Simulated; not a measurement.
# Ca2HfI: a trial structure relaxed, part 2 of 2

The task: take a trial cell of Ca2HfI to zero force and stress.

DFT PBE, scalar-relativistic, plane waves, PAW. Earlier steps stand in the parts before.

**4. Full relaxation**

The end of the coarse run is made exact in the group found at a tolerance of 0.06 Å and reduced to its primitive cell.

input.yaml reads:

```yaml
crystal:
  lattice:
    - [5.9982641684, 0.0, 0.0]
    - [-2.9991320842, 5.1946491485, 0.0]
    - [0.0, 0.0, 5.6250750322]
  atoms:
    - { symbol: Ca, position: [0.3333333333, 0.6666666667, 0.5] }
    - { symbol: Ca, position: [0.6666666667, 0.3333333333, 0.5] }
    - { symbol: Hf, position: [0.0, 0.0, 0.5] }
    - { symbol: I, position: [0.0, 0.0, 0.0] }
basis:
  ecutwfc: 420
kpoints:
  mp_grid: { grid: [9, 9, 8] }
hamiltonian:
  xc: pbe
scf:
  occupations: { method: gaussian, width: 0.1 }
output:
  forces: true
  stress: true
  eigenvalues: true
  write_density: true
  write_potential: true
  elf: true
  volumetric_format: npy
relax:
  adjacent_minimum: "off"
  f_tol: 0.01
  max_steps: 80
  cell: { stress_tol: 0.05 }
```

On the command line:

```bash
$ dft run input.yaml --threads 1 --pin off --max-ram 2048MiB --backend cpu --events-out ev --progress --plain --runs-dir out
```

Log:

```text
Warning: RAYON_NUM_THREADS=1 ignored (pool sized by the plan → 1); use --threads N
Engine: dft, aarch64-unknown-linux-gnu
Pseudopotentials: kind: paw
Pseudopotential: Ca, paw, valence charge 10, recommended cutoff 420 eV (normal), Ca.paw
Pseudopotential: Hf, paw, valence charge 26, recommended cutoff 420 eV (normal), Hf.paw
Pseudopotential: I, paw, valence charge 17, recommended cutoff 420 eV (normal), I.paw
Functional definition: PBE
  parameter kappa = 0.804
  parameter beta = 0.06672455060314922
  exchange = pbe_x(kappa = kappa, mu = beta*pi^2/3)
  correlation = pbe_c(beta = beta)
Crystal: 4 atoms, lattice volume = 175.271 Å³
Basis set: ecut = 420 eV, 3409 PW (Γ), exchange–correlation on 90×90×80 points (8 copies of the dense FFT grid, shifted against one another)
Bands: 38, of which v1, the nominal top of the filled ones, is band 32 counted from 1 (31 counted from 0)
Symmetry: 24 space group operations
Space group: P6/mmm (ITA 191), of the structure as read, at distance tolerance 5.6e-5 Å
k-points: 60 of 648
Non-local potential: Ca, projectors of the file, l = 0: 3, l = 1: 2, l = 2: 2
Non-local potential: Hf, projectors of the file, l = 0: 3, l = 1: 2, l = 2: 2, l = 3: 3
Non-local potential: I, projectors of the file, l = 0: 2, l = 1: 2, l = 2: 2, l = 3: 2
PAW form: soft (Blöchl's): semilocal exchange-correlation on the pseudo side does not see the compensation charge
PAW one-centre angular grid: Ca, 110 points (default); XC on 64 Gauss nodes
PAW one-centre angular grid: Hf, 590 points (default); XC on 64 Gauss nodes
PAW one-centre angular grid: I, 590 points (default); XC on 64 Gauss nodes
Initial density: superposition of atomic densities (neutral atoms: chi_scale 0, normalization atom), corrected by the library's trained network
Initial wavefunctions: pseudopotential atomic-orbital guess
Functional: x = pbe(κ = 0.804, μ = 0.2195149727645171), c = pbe(β = 0.06672455060314922)
SCF iter   1: F=—  HF=-26866.319118 eV  |F-HF|=—  |Δ(HF+E_count)|=         —  Δρ=5.56e-3  dr2=9.55e-2  ethr=1.77e-3  ⟨swp⟩=8.6  Hψ=10253  notcnv=0
preconditioner: auto → LDOS  [metal: Δε(μ)=0.002 eV  Ē_g=9.420 eV  σ=0.100 eV  W_gap=0.01  n_scr=28 (ndim 8)  ℏωp=15.1 eV  f_vac=0.195  D(μ)=5.52/eV (n_scr^D=40)  β→1.0]
SCF iter   2: F=—  HF=-26866.305609 eV  |F-HF|=—  |Δ(HF+E_count)|=   1.35e-2  Δρ=2.10e-3  dr2=9.78e-3  ethr=1.52e-4  ⟨swp⟩=2.8  Hψ=4594  notcnv=0  defer=35
SCF iter   3: F=—  HF=-26866.305968 eV  |F-HF|=—  |Δ(HF+E_count)|=   3.59e-4  Δρ=9.47e-4  dr2=3.39e-3  ethr=1.55e-5  ⟨swp⟩=2.4  Hψ=4152  notcnv=0  defer=35
SCF iter   4: F=—  HF=-26866.305177 eV  |F-HF|=—  |Δ(HF+E_count)|=   7.91e-4  Δρ=3.14e-4  dr2=2.31e-4  ethr=5.38e-6  ⟨swp⟩=2.0  Hψ=4070  notcnv=0  defer=35
SCF iter   5: F=—  HF=-26866.305167 eV  |F-HF|=—  |Δ(HF+E_count)|=   9.71e-6  Δρ=1.47e-4  dr2=5.70e-5  ethr=3.67e-7  ⟨swp⟩=2.2  Hψ=4202  notcnv=0  defer=35
SCF iter   6: F=—  HF=-26866.305211 eV  |F-HF|=—  |Δ(HF+E_count)|=   4.39e-5  Δρ=5.45e-5  dr2=9.81e-6  ethr=9.04e-8  ⟨swp⟩=2.0  Hψ=4185  notcnv=0  defer=35
SCF iter   7: F=—  HF=-26866.305211 eV  |F-HF|=—  |Δ(HF+E_count)|=   4.81e-7  Δρ=1.80e-5  dr2=1.05e-6  ethr=1.56e-8  ⟨swp⟩=2.0  Hψ=3619  notcnv=0  defer=35
SCF iter   8: F=-26866.305212 eV  HF=-26866.305212 eV  |F-HF|=3.92e-8  |Δ(HF+E_count)|=   1.22e-7  Δρ=4.71e-6  dr2=7.37e-8  ethr=1.59e-10  ⟨swp⟩=14.3  Hψ=19853  notcnv=0
SCF 1 converged in 8 iterations: F = -26866.305212 eV  dr2 = 7.37e-8
relax step   1: F+E_penalty+E_count = -26866.30521157 eV  Δ(F+E_penalty+E_count) = +0.000e0 eV  max|allowed force component| = 6.216e-18 eV/Å  Δτ_max = 0.0000 Å  P = +0.187 GPa  Ω = 175.271 Å³  (8 SCF iters, dr2 threshold 1.00e-7 eV, accepted)
Crystal: 4 atoms, lattice volume = 176.390 Å³
Basis set: ecut = 420 eV, 3433 PW (Γ), exchange–correlation on 90×90×80 points (8 copies of the dense FFT grid, shifted against one another)
Initial density: handed on by an earlier stage of this run
Initial wavefunctions: those handed on with the density
iter 1 solved again at ethr=4.32e-6 eV; its pass at ethr=3.10e-3 eV (dr2=2.72e-3 eV) is discarded
SCF iter   1: F=—  HF=-26866.306706 eV  |F-HF|=—  |Δ(HF+E_count)|=         —  Δρ=5.97e-4  dr2=2.73e-3  ethr=4.32e-6  ⟨swp⟩=2.0  Hψ=11145  notcnv=0
preconditioner: auto → LDOS  [metal: Δε(μ)=0.003 eV  Ē_g=9.464 eV  σ=0.100 eV  W_gap=0.02  n_scr=28 (ndim 8)  ℏωp=15.1 eV  f_vac=0.196  D(μ)=5.37/eV (n_scr^D=28)  β→1.0]
SCF iter   2: F=—  HF=-26866.306024 eV  |F-HF|=—  |Δ(HF+E_count)|=   6.83e-4  Δρ=3.61e-4  dr2=2.98e-4  ethr=4.32e-6  ⟨swp⟩=2.0  Hψ=3160  notcnv=0
SCF iter   3: F=—  HF=-26866.305975 eV  |F-HF|=—  |Δ(HF+E_count)|=   4.87e-5  Δρ=1.45e-4  dr2=1.06e-4  ethr=4.74e-7  ⟨swp⟩=2.0  Hψ=4048  notcnv=0
SCF iter   4: F=—  HF=-26866.305954 eV  |F-HF|=—  |Δ(HF+E_count)|=   2.12e-5  Δρ=6.55e-5  dr2=2.20e-5  ethr=1.68e-7  ⟨swp⟩=2.0  Hψ=4074  notcnv=0
SCF iter   5: F=—  HF=-26866.306017 eV  |F-HF|=—  |Δ(HF+E_count)|=   6.34e-5  Δρ=2.71e-5  dr2=3.55e-6  ethr=3.50e-8  ⟨swp⟩=2.0  Hψ=3110  notcnv=0
SCF iter   6: F=—  HF=-26866.306016 eV  |F-HF|=—  |Δ(HF+E_count)|=   8.08e-7  Δρ=9.76e-6  dr2=2.48e-7  ethr=5.64e-9  ⟨swp⟩=2.0  Hψ=4217  notcnv=0
SCF iter   7: F=-26866.306016 eV  HF=-26866.306016 eV  |F-HF|=1.28e-8  |Δ(HF+E_count)|=   3.57e-8  Δρ=3.03e-6  dr2=3.39e-8  ethr=1.49e-10  ⟨swp⟩=12.4  Hψ=17413  notcnv=0
SCF 2 converged in 7 iterations: F = -26866.306016 eV  dr2 = 3.39e-8
relax step   2: F+E_penalty+E_count = -26866.30601644 eV  Δ(F+E_penalty+E_count) = -8.049e-4 eV  max|allowed force component| = 1.315e-17 eV/Å  Δτ_max = 0.0000 Å  P = +0.064 GPa  Ω = 176.390 Å³  energy of the carried Pulay correction = -7.357e-5 eV  (7 SCF iters, dr2 threshold 9.38e-8 eV, accepted)
Crystal: 4 atoms, lattice volume = 177.039 Å³
Basis set: ecut = 420 eV, 3445 PW (Γ), exchange–correlation on 90×90×80 points (8 copies of the dense FFT grid, shifted against one another)
iter 1 solved again at ethr=1.29e-6 eV; its pass at ethr=3.10e-3 eV (dr2=8.13e-4 eV) is discarded
SCF iter   1: F=—  HF=-26866.306302 eV  |F-HF|=—  |Δ(HF+E_count)|=         —  Δρ=3.25e-4  dr2=8.26e-4  ethr=1.29e-6  ⟨swp⟩=2.1  Hψ=11168  notcnv=0
preconditioner: auto → LDOS  [metal: Δε(μ)=0.012 eV  Ē_g=9.462 eV  σ=0.100 eV  W_gap=0.07  n_scr=28 (ndim 8)  ℏωp=15.0 eV  f_vac=0.197  D(μ)=5.42/eV (n_scr^D=28)  β→1.0]
SCF iter   2: F=—  HF=-26866.306084 eV  |F-HF|=—  |Δ(HF+E_count)|=   2.19e-4  Δρ=2.01e-4  dr2=8.54e-5  ethr=1.29e-6  ⟨swp⟩=2.0  Hψ=3160  notcnv=0
SCF iter   3: F=—  HF=-26866.306111 eV  |F-HF|=—  |Δ(HF+E_count)|=   2.71e-5  Δρ=8.03e-5  dr2=3.13e-5  ethr=1.36e-7  ⟨swp⟩=2.0  Hψ=4069  notcnv=0
SCF iter   4: F=—  HF=-26866.306105 eV  |F-HF|=—  |Δ(HF+E_count)|=   5.78e-6  Δρ=3.58e-5  dr2=6.68e-6  ethr=4.97e-8  ⟨swp⟩=2.0  Hψ=4052  notcnv=0
SCF iter   5: F=—  HF=-26866.306136 eV  |F-HF|=—  |Δ(HF+E_count)|=   3.12e-5  Δρ=1.30e-5  dr2=8.30e-7  ethr=1.06e-8  ⟨swp⟩=2.0  Hψ=2782  notcnv=0
SCF iter   6: F=—  HF=-26866.306136 eV  |F-HF|=—  |Δ(HF+E_count)|=   8.30e-8  Δρ=5.74e-6  dr2=4.03e-8  ethr=1.32e-9  ⟨swp⟩=2.2  Hψ=4218  notcnv=0
SCF iter   7: F=-26866.306136 eV  HF=-26866.306136 eV  |F-HF|=2.30e-9  |Δ(HF+E_count)|=   4.03e-8  Δρ=1.79e-6  dr2=9.86e-9  ethr=2.82e-11  ⟨swp⟩=10.6  Hψ=16589  notcnv=0
SCF 3 converged in 7 iterations: F = -26866.306136 eV  dr2 = 9.86e-9
relax step   3: F+E_penalty+E_count = -26866.30613621 eV  Δ(F+E_penalty+E_count) = -1.198e-4 eV  max|allowed force component| = 8.818e-18 eV/Å  Δτ_max = 0.0000 Å  P = +0.001 GPa  Ω = 177.039 Å³  energy of the carried Pulay correction = -1.152e-4 eV  (7 SCF iters, dr2 threshold 1.78e-8 eV, accepted)
Initial wavefunctions: pseudopotential atomic-orbital guess (no wavefunctions were taken with the density)
iter 1 solved again at ethr=4.28e-7 eV; its pass at ethr=3.10e-3 eV (dr2=2.69e-4 eV) is discarded
SCF iter   1: F=—  HF=-26866.302712 eV  |F-HF|=—  |Δ(HF+E_count)|=         —  Δρ=1.61e-4  dr2=4.85e-6  ethr=4.28e-7  ⟨swp⟩=3.8  Hψ=17078  notcnv=0
preconditioner: auto → LDOS  [metal: Δε(μ)=0.005 eV  Ē_g=9.469 eV  σ=0.100 eV  W_gap=0.03  n_scr=28 (ndim 8)  ℏωp=15.0 eV  f_vac=0.196  D(μ)=5.44/eV (n_scr^D=28)  β→1.0]
SCF iter   2: F=—  HF=-26866.306250 eV  |F-HF|=—  |Δ(HF+E_count)|=   3.54e-3  Δρ=1.58e-5  dr2=1.71e-6  ethr=7.70e-9  ⟨swp⟩=2.8  Hψ=3726  notcnv=0
SCF iter   3: F=—  HF=-26866.306240 eV  |F-HF|=—  |Δ(HF+E_count)|=   1.02e-5  Δρ=1.23e-5  dr2=6.17e-7  ethr=2.71e-9  ⟨swp⟩=2.0  Hψ=3188  notcnv=0
SCF iter   4: F=—  HF=-26866.306250 eV  |F-HF|=—  |Δ(HF+E_count)|=   1.00e-5  Δρ=6.37e-6  dr2=2.33e-7  ethr=9.79e-10  ⟨swp⟩=2.0  Hψ=3198  notcnv=0
SCF iter   5: F=—  HF=-26866.306252 eV  |F-HF|=—  |Δ(HF+E_count)|=   1.67e-6  Δρ=2.56e-6  dr2=3.73e-8  ethr=3.70e-10  ⟨swp⟩=2.1  Hψ=3544  notcnv=0
SCF iter   6: F=—  HF=-26866.306252 eV  |F-HF|=—  |Δ(HF+E_count)|=   2.22e-8  Δρ=9.18e-7  dr2=4.22e-9  ethr=5.91e-11  ⟨swp⟩=2.0  Hψ=3539  notcnv=0
SCF iter   7: F=—  HF=-26866.306252 eV  |F-HF|=—  |Δ(HF+E_count)|=   1.64e-8  Δρ=4.20e-7  dr2=9.87e-10  ethr=6.70e-12  ⟨swp⟩=2.0  Hψ=3287  notcnv=0
SCF iter   8: F=—  HF=-26866.306252 eV  |F-HF|=—  |Δ(HF+E_count)|=   3.80e-9  Δρ=1.18e-7  dr2=4.46e-11  ethr=1.57e-12  ⟨swp⟩=2.0  Hψ=3413  notcnv=0
SCF iter   9: F=-26866.306252 eV  HF=-26866.306252 eV  |F-HF|=1.46e-11  |Δ(HF+E_count)|=  2.73e-10  Δρ=2.79e-8  dr2=2.22e-12  ethr=1.00e-12  ⟨swp⟩=8.8  Hψ=12431  notcnv=0
SCF 4 converged in 9 iterations: F = -26866.306252 eV  dr2 = 2.22e-12
relax step   4: F+E_penalty+E_count = -26866.30625182 eV  Δ(F+E_penalty+E_count) = -1.156e-4 eV  max|allowed force component| = 1.041e-17 eV/Å  Δτ_max = 0.0000 Å  P = +0.001 GPa  Ω = 177.039 Å³  stress off target by 1.85e-3 GPa  SCF on the basis re-selected at this cell (its energy is not comparable with the rows above)  (9 SCF iters)
basis re-selected at this cell: Δ(F+E_penalty+E_count) = -1.156e-4 eV, ΔP = -0.000 GPa vs the last step (what re-selecting the basis moved, of the pressure what is left beyond the Pulay correction that the steps carried, after the strain that the cell walked since its last selection, with what the two solves' SCF thresholds leave and, on support functions, any second-order correction that the steps lacked; it is no measure of the basis error at this ecutwfc). This SCF's stress stands 1.85e-3 GPa from its target on what of the cell is left free (relax.cell.stress_tol is 5.00e-2 GPa) and its largest allowed force component is 1.04e-17 eV/Å (relax.f_tol is 1.00e-2 eV/Å): within both
SCF converged after 9 iterations
Free energy (F): -26866.306252 eV
Harris-Foulkes:  -26866.306252 eV  (|F-HF|=1.46e-11)
Internal energy: -26866.279025 eV  (E = F + TS)
E sigma→0 (E₀):  -26866.292638 eV
Entropy (-TS):   -0.027227 eV (-6.807 meV/atom)
Fermi energy:    6.446378 eV
--- Per-component energies (eV) ---
  E_band       = -1062.411598
  E_kinetic    = 1164.843614
  E_local      = -12871.211853  (includes V_loc(G=0)·N_el)
  E_nonlocal   = -1207.538505
  E_hartree    = 5852.356709
  E_xc         = -698.423596
  E_vxc        = -731.624469  (∫ρ·V_xc dr)
  E_paw        = -13459.816634  (= ΣΔE_a)
  E_vpaw       = 878.406223  (= ΣTr[D̂ρ^β])
  E_aug_tail   = -0.000035  (compensation charges beyond the density's cutoff)
  E_ewald      = -5646.488724
  E_smearing   = -0.027227  (= −TS)
  E_closure    = -0.000000  (closes the sum)
  Σ components = -26866.306252   (vs F -26866.306252, Δ=0.00e0)
--- Forces (eV/Å), atoms counted from 1 ---
  atom   1  Ca    -0.00000000    -0.00000000    -0.00000000
  atom   2  Ca     0.00000000    -0.00000000     0.00000000
  atom   3  Hf    -0.00000000    -0.00000000     0.00000000
  atom   4  I     -0.00000000     0.00000000     0.00000000
  max |Σ_I F_I| component: 4.63e-18 eV/Å
--- Stress (GPa, compression-positive) ---
       -0.000112      -0.000000       0.000000
       -0.000000      -0.000112      -0.000000
        0.000000      -0.000000       0.001854
  P = ⅓ Tr σ = 0.0005 GPa (0.005 kbar)
--- Band table (eV; the first three rows and the last of 60) ---
  k-point 0: bands = ["-56.2596", "-40.4745", "-40.4422", "-40.4422", "-40.4307", "-40.4307", "-35.4722", "-35.4413", "-25.0810", "-24.8366", "-24.8366", "-16.6129", "-16.5762", "-16.4868", "-16.4868", "-16.3307", "-16.3307", "-8.1288", "-6.2547", "-6.2442", "-6.2442", "-6.2429", "-6.2419", "-6.2403", "-6.2403", "1.6672", "2.2705", "2.2705", "2.8692", "6.3587", "6.3587", "6.4760", "6.4760", "6.9152", "7.5685", "7.5685", "7.8218", "8.3017"]
  k-point 1: bands = ["-56.2596", "-40.4746", "-40.4422", "-40.4422", "-40.4307", "-40.4307", "-35.4722", "-35.4413", "-25.0808", "-24.8366", "-24.8366", "-16.6130", "-16.5763", "-16.4868", "-16.4868", "-16.3307", "-16.3307", "-8.0978", "-6.2509", "-6.2440", "-6.2440", "-6.2429", "-6.2419", "-6.2403", "-6.2403", "1.2850", "2.2374", "2.2374", "3.0570", "6.3809", "6.3809", "6.5460", "6.5460", "6.9735", "7.6182", "7.6182", "8.0353", "8.2118"]
  k-point 2: bands = ["-56.2596", "-40.4750", "-40.4422", "-40.4422", "-40.4307", "-40.4307", "-35.4722", "-35.4413", "-25.0803", "-24.8365", "-24.8365", "-16.6133", "-16.5765", "-16.4868", "-16.4868", "-16.3307", "-16.3307", "-8.0210", "-6.2436", "-6.2436", "-6.2429", "-6.2419", "-6.2405", "-6.2403", "-6.2403", "0.6191", "2.1611", "2.1611", "3.3185", "6.4401", "6.4401", "6.6957", "6.6957", "6.8446", "7.7729", "7.7729", "8.0139", "8.0139"]
  k-point 59: bands = ["-56.2595", "-40.4756", "-40.4422", "-40.4422", "-40.4308", "-40.4308", "-35.4568", "-35.4568", "-25.0796", "-24.8361", "-24.8361", "-16.5953", "-16.5953", "-16.5075", "-16.4086", "-16.4086", "-16.3119", "-7.8991", "-6.2430", "-6.2430", "-6.2427", "-6.2420", "-6.2403", "-6.2403", "-6.2224", "0.0201", "1.8655", "1.8655", "5.0340", "5.1438", "5.1438", "6.8798", "6.8798", "7.3851", "7.7617", "7.7617", "7.8587", "8.6718"]
--- Relaxed structure (3 steps of the walk, 3 accepted, 1 SCFs on fresh bases) ---
  F+E_penalty+E_count = -26866.30625182 eV   max|allowed force component| = 1.041e-17 eV/Å   (the final SCF, on the basis selected at the relaxed cell)
  cell:  # Å, volume = 177.0386 Å³
    - [6.021385876141529, -1.1009343592500356e-33, -3.3028030777501064e-33]
    - [-3.0106929380707643, 5.214673134727383, -1.958828869561908e-34]
    - [-2.0003494372996173e-33, -2.0003494372996173e-33, 5.638250376987443]
  atoms:
    - { symbol: Ca, position: [0.3333333333333333, 0.6666666666666667, 0.5] }
    - { symbol: Ca, position: [0.6666666666666667, 0.3333333333333333, 0.5] }
    - { symbol: Hf, position: [-4.0435880176269663e-35, 4.248207462851981e-36, 0.5] }
    - { symbol: I, position: [-1.2037915389989025e-34, -1.58342278160846e-35, -4.8342648752876935e-36] }
```

Run time: 96 s. Hardware: 1 thread of Arm Neoverse V1, shared host; peak memory 0.63 GiB.

Relaxation path:

| step | energy from step 1 (eV/cell) | largest force component (eV/Å) | pressure (GPa) | volume (Å³) |
| --- | --- | --- | --- | --- |
| 1 | 0.0000 | 0.0000 | 0.19 | 175.27 |
| 2 | -0.0008 | 0.0000 | 0.06 | 176.39 |
| 3 | -0.0009 | 0.0000 | 0.00 | 177.04 |
| 4 | -0.0010 | 0.0000 | 0.00 | 177.04 |

Step 1 is the start. Step 4 repeats the geometry before it on a plane-wave basis chosen anew for that cell, so its energy need not be comparable with the rows above.

|  | before | after | change |
| --- | --- | --- | --- |
| a (Å) | 5.998 | 6.021 | +0.4 % |
| b (Å) | 5.998 | 6.021 | +0.4 % |
| c (Å) | 5.625 | 5.638 | +0.2 % |
| volume (Å³/atom) | 43.82 | 44.26 | +1.0 % |
| shortest distance (Å) | 2.813 | 2.819 | +0.2 % |
| space group (0.01 Å) | P6/mmm | P6/mmm | same |

The run keeps the 24 symmetry operations of the start, so it could not have lowered the symmetry.

Density in a lattice plane of the grid's cell (edges 6.02 and 6.02 Å, at 0.500 of the third edge), which holds Ca and Hf.

Values in e/Å³, 12 rows by 12 columns:
```
11.96  1.91  0.21  0.12  0.10  0.12  0.11  0.10  0.12  0.21  1.55 11.02
 0.73  0.21  0.12  0.13  0.40  0.76  0.37  0.12  0.12  0.20  0.70  1.55
 0.16  0.12  0.13  0.83  3.66  3.63  0.78  0.12  0.12  0.15  0.20  0.21
 0.11  0.10  0.40  3.66  6.67  3.63  0.42  0.10  0.11  0.12  0.12  0.12
 0.09  0.12  0.76  3.63  3.63  0.77  0.12  0.09  0.10  0.12  0.12  0.10
 0.09  0.11  0.37  0.78  0.42  0.12  0.09  0.12  0.42  0.78  0.37  0.11
 0.09  0.10  0.12  0.12  0.10  0.09  0.12  0.77  3.63  3.63  0.76  0.12
 0.11  0.12  0.12  0.12  0.11  0.10  0.42  3.63  6.67  3.66  0.40  0.10
 0.16  0.21  0.20  0.15  0.12  0.12  0.78  3.63  3.66  0.83  0.13  0.12
 0.73  1.55  0.70  0.20  0.12  0.12  0.37  0.76  0.40  0.13  0.12  0.21
11.96 11.02  1.55  0.21  0.12  0.10  0.11  0.12  0.10  0.12  0.21  1.91
34.12 11.96  0.73  0.16  0.11  0.09  0.09  0.09  0.11  0.16  0.73 11.96
```
Columns run along the first of these edges and rows up along the second, over one cell in 12 and 12 even steps from the bottom left corner. Atoms in the plane (fractional): Ca at (0.33, 0.67), Ca at (0.67, 0.33), Hf at (1.00, 0.00).

ELF in the same plane.

Ten even steps from ' ' (0.11) to '@' (0.86):
```
@@@@##--..::++**++--......::--****++::..==%%@@@@
%%**--..::==++::            ..--++--....==##@@@@
==::..::==--..  ..--==--..    ::==--....--++**++
..::--==::    ==##@@@@%%++    ::====::....::::..
--++++::  ..**@@@@@@@@@@**..  --++++--::......::
##**==  ..**@@@@@@@@@@@@++  ..==####++==----==**
##++..  ==@@@@@@%%@@@@##::  --**##**++==--==++##
**--    **@@@@@@@@@@%%--  ..++++==::..    ..--++
==..  ..**@@@@@@@@**::  ..----..              ::
--..    ::++**++--    ..::..    --++**++::    ..
==::              ..----..  ::**@@@@@@@@**..  ..
**++--..    ..::==++++..  --%%@@@@@@@@@@**    --
####++==--==++**##**--  ::##@@@@%%@@@@@@==  ..++
##**==----==++####==..  ++@@@@@@@@@@@@**..  ==**
--::......::--++++--  ..**@@@@@@@@@@**..  ::++++
....::::....::====::    ++%%@@@@##==    ::==--::
==++**++--....--==::    ..--==--..  ..--==::..::
%%@@@@##==....--++--..            ::++==::..--**
@@@@@@%%==..::++****--::......--++**++::..--##@@
@@@@@@**::..--**####++------++####**--..::**@@@@
```
Columns run along the first of these edges and rows up along the second, over one cell in 24 and 20 even steps from the bottom left corner. Atoms in the plane (fractional): Ca at (0.33, 0.67), Ca at (0.67, 0.33), Hf at (1.00, 0.00).

Both are smooth fields of the valence electrons: close to the nuclei they are not physical.

Maxima of ELF outside the ion cores: 0.75 beside I, off the lines to its neighbours, 1.3 Å from I; 0.70 between the atoms, 1.9 Å from Hf.

**5. What came out**

This closing draws on all 2 parts. Changes of volume or cell count from the first structure of part 1.

| quantity | value |
| --- | --- |
| symmetry at the end (tolerance 0.05 Å) | space group P6/mmm (No. 191) |
| conventional cell | a = 6.021 Å, b = 6.021 Å, c = 5.638 Å, α = 90.00°, β = 90.00°, γ = 120.00° |
| volume | 44.26 Å³/atom |
| energy over the elements | +0.42 eV/atom |
| gap on the mesh | none (metal) |

The space group P6/mmm (No. 191) is kept, and the volume per atom grows by 59.5 % from the first guess. The formation energy is positive, so the separate elements lie lower. No finished test with a distortion of lower symmetry is shown, so the end may be a saddle point. Spin-orbit coupling is left out for Hf, I. Spin polarisation is off in the runs that give these values; a magnetic solution could lie lower.
